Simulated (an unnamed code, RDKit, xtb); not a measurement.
**C2H7NOSi2: which of the isomers drawn lies lowest?**

A sample of isomers of C2H7NOSi2 is drawn. Aim: find which of them has the lowest free energy at 298.15 K, then its properties. The sample is small against all isomers, and the most stable one of this formula need not be in it.

Plan: many cheap relaxations first (GFN2-xTB), then density-functional screening, relaxation at PBE0-D3(BJ)/def2-SVP, vibrations (at GFN2-xTB) and a final energy. The numbers are computed, not measured.

**1. Drawing up candidates**

Isomers were taken from a list of plausible structures; this is a sample, not all of them. That gives 9 candidates.

| label | SMILES | spin |
| --- | --- | --- |
| c055 | C#C[Si@H](O)[SiH2]N | singlet |
| c058 | N#C[SiH2]CO[SiH3] | singlet |
| c071 | CO[Si@H]([SiH3])C#N | singlet |
| c189 | C#C[Si@H](O)N[SiH3] | singlet |
| c223 | C#C[SiH2][Si@H](N)O | singlet |
| c259 | N#C[Si@H](O)C[SiH3] | singlet |
| c301 | CO[SiH2][SiH2]C#N | singlet |
| c780 | C[Si@](O)([SiH3])C#N | singlet |
| c838 | C#C[SiH2]O[SiH2]N | singlet |

Candidates are built by distance geometry, with a force field where one applies, in up to four conformers (letters a to d).

**2. Cheap relaxation of all starts**

All 30 starts are relaxed the same way. One of them, c055b (taken from a list of plausible isomers, embedded by distance geometry and MMFF94), in full:

Contents of start.xyz:

```xyz
13
c055b
C     -0.390158    -3.191093     0.300987
C     -1.002136    -2.170351     0.107583
N      0.900331     1.439664    -0.397112
O     -2.169123    -0.386692    -1.856906
Si    -1.877223    -0.582157    -0.215792
Si    -0.481458     1.229863     0.542962
H      0.092502    -4.172391     0.486066
H     -3.186411    -0.551769     0.432184
H     -2.455047    -1.189474    -2.362438
H     -1.265706     2.515962     0.470963
H     -0.064634     0.958102     1.925811
H      0.628016     1.632295    -1.389221
H      1.446607     0.615272    -0.374637
```

On the command line:

```sh
$ xtb start.xyz --gfn 2 --opt
```

Log, shortened:

```text
* xtb version 6.7.1
[...]
          :  # basis functions                  43          :
[...]
          :  # electrons                        34          :
[...]
          :  Hamiltonian                  GFN2-xTB          :
[...]
          :  net charge                          0          :
          :  unpaired electrons                  0          :
[...]
   *** convergence criteria satisfied after 14 iterations ***
[...]
   *** GEOMETRY OPTIMIZATION CONVERGED AFTER 14 ITERATIONS ***
[...]
   *** convergence criteria satisfied after 3 iterations ***
[...]
         ::                     SUMMARY                     ::
         :::::::::::::::::::::::::::::::::::::::::::::::::::::
         :: total energy             -18.269786314824 Eh    ::
         :: gradient norm              0.000401381086 Eh/a0 ::
         :: HOMO-LUMO gap              4.034288272457 eV    ::
         ::.................................................::
         :: SCC energy               -18.533567882568 Eh    ::
         :: -> isotropic ES            0.057595803852 Eh    ::
         :: -> anisotropic ES          0.002768889091 Eh    ::
         :: -> anisotropic XC          0.012388023400 Eh    ::
         :: -> dispersion             -0.008912487892 Eh    ::
         :: repulsion energy           0.263781567745 Eh    ::
         :: add. restraining           0.000000000000 Eh    ::
         :: total charge              -0.000000000000 e     ::
         :::::::::::::::::::::::::::::::::::::::::::::::::::::
[...]
        17        2.0000           -0.3481121              -9.4726 (HOMO)
        18                         -0.1998548              -5.4383 (LUMO)
[...]
          | TOTAL ENERGY              -18.269786314824 Eh   |
          | GRADIENT NORM               0.000401381086 Eh/α |
          | HOMO-LUMO GAP               4.034288272457 eV   |
           -------------------------------------------------
[...]
```

Hardware: 2 threads of Intel Xeon at 2.70GHz, shared host.

**3. The minima found**

30 of the 30 relaxations converged; 1 ended on a minimum already found. 29 distinct structures remain, the lowest 22 here:

| label | start | SMILES after | spin | energy (kcal/mol) |
| --- | --- | --- | --- | --- |
| c838b | drawn | C#C[SiH2]O[SiH2]N | singlet | 0.0 |
| c838a | drawn | C#C[SiH2]O[SiH2]N | singlet | 0.8 |
| c189a | drawn | C#C[Si@H](O)N[SiH3] | singlet | 19.7 |
| c189c | drawn | C#C[Si@H](O)N[SiH3] | singlet | 19.7 |
| c189d | drawn | C#C[Si@H](O)N[SiH3] | singlet | 19.9 |
| c189b | drawn | C#C[Si@H](O)N[SiH3] | singlet | 20.3 |
| c058a | drawn | N#C[SiH2]CO[SiH3] | singlet | 34.9 |
| c058c | drawn | N#C[SiH2]CO[SiH3] | singlet | 35.0 |
| c058b | drawn | N#C[SiH2]CO[SiH3] | singlet | 35.5 |
| c058d | drawn | N#C[SiH2]CO[SiH3] | singlet | 35.9 |
| c259c | drawn | N#C[Si@H](O)C[SiH3] | singlet | 38.1 |
| c259d | drawn | N#C[Si@H](O)C[SiH3] | singlet | 38.4 |
| c259a | drawn | N#C[Si@H](O)C[SiH3] | singlet | 38.8 |
| c259b | drawn | N#C[Si@H](O)C[SiH3] | singlet | 39.3 |
| c301a | drawn | CO[SiH2][SiH2]C#N | singlet | 39.6 |
| c301b | drawn | CO[SiH2][SiH2]C#N | singlet | 40.2 |
| c301c | drawn | CO[SiH2][SiH2]C#N | singlet | 40.6 |
| c071a | drawn | CO[Si@H]([SiH3])C#N | singlet | 41.8 |
| c071b | drawn | CO[Si@H]([SiH3])C#N | singlet | 42.8 |
| c071c | drawn | CO[Si@H]([SiH3])C#N | singlet | 43.1 |
| c780a | drawn | C[Si@](O)([SiH3])C#N | singlet | 45.3 |
| c223a | drawn | C#C[SiH2][Si@H](N)O | singlet | 46.2 |

**4. Screening with a density functional**

A choice of the minima (the low ones first, few conformers of a pattern, up to a cap) and the lowest that fell apart get a single point at r2SCAN-D4/def2-SVP on the tight-binding geometry, and one at HF/STO-3G for comparison. The lowest singlets are also tried as triplets at the same geometry (label ending in t). Within 30 kcal/mol but not screened, among others: c189d, c189b. The first, c838b:

Contents of input.yaml:

```yaml
crystal:
  periodic: [false, false, false]
  atoms:
    - {symbol: C, position_ang: [-0.038808, 3.835579, 4.091205]}
    - {symbol: C, position_ang: [-0.512310, 2.954848, 3.423694]}
    - {symbol: "N", position_ang: [1.537734, -1.334612, 1.127760]}
    - {symbol: O, position_ang: [-0.010846, 0.672214, 1.815668]}
    - {symbol: Si, position_ang: [-1.215124, 1.580362, 2.395442]}
    - {symbol: Si, position_ang: [1.399902, 0.378213, 1.073462]}
    - {symbol: H, position_ang: [0.368691, 4.610970, 4.675177]}
    - {symbol: H, position_ang: [-1.991710, 0.669688, 3.236969]}
    - {symbol: H, position_ang: [-1.949421, 2.158910, 1.268623]}
    - {symbol: H, position_ang: [2.416452, 1.148155, 1.798476]}
    - {symbol: H, position_ang: [1.299883, 0.762191, -0.331126]}
    - {symbol: H, position_ang: [2.363204, -1.767948, 0.751405]}
    - {symbol: H, position_ang: [1.236534, -1.816849, 1.959227]}
basis:
  gaussian:
    orbitals: def2-SVP
scf:
  lower_state_search: "off"
hamiltonian:
  xc: r2scan
  dispersion: d4
```

On the command line:

```sh
$ dft run input.yaml --threads 2 --pin off --max-ram 4350MiB --events-out events.jsonl --progress --plain --runs-dir runs
```

Log, shortened:

```text
Warning: RAYON_NUM_THREADS=2 ignored (pool sized by the plan → 2); use --threads N
Functional definition: r2SCAN
  name "r2SCAN"
[...]
1429 factors; their error is unknown
[...]
mean field -21467.22407697 eV, -788.9059338214 hartree, gradient 3.3e-6 eV, S^2 0.000000; 0 other end points of the search recorded, 0 dependent functions left out
reference -21467.22408947 eV, -788.9059342810 hartree; 31, 31 occupied and 96, 96 virtual orbitals, 1429 factors
Total energy: -21467.30247122 eV, -788.9088147570 hartree
Checks for a lower state left out: stability, starts, cluster_reference, orbital_swaps, neighbouring_geometries, increment
```

Wall time 2.6 s (2 threads of Intel Xeon at 2.70GHz, shared host); peak memory 0.16 GiB.

Relative energies in kcal/mol, each column from its lowest structure that stays in one piece:

| label | SMILES | spin | GFN2-xTB | HF/STO-3G | r2SCAN-D4/def2-SVP |
| --- | --- | --- | --- | --- | --- |
| c838a | C#C[SiH2]O[SiH2]N | singlet | 0.8 | 0.0 | 0.0 |
| c838b | C#C[SiH2]O[SiH2]N | singlet | 0.0 | 1.5 | 3.0 |
| c189a | C#C[Si@H](O)N[SiH3] | singlet | 19.7 | 0.8 | 10.8 |
| c189c | C#C[Si@H](O)N[SiH3] | singlet | 19.7 | 0.9 | 11.3 |
| c838at | C#C[SiH2]O[SiH2]N | triplet | – | – | 116.3 |
| c189at | C#C[Si@H](O)N[SiH3] | triplet | – | – | 127.3 |

(Continued in part 2 of 3.)
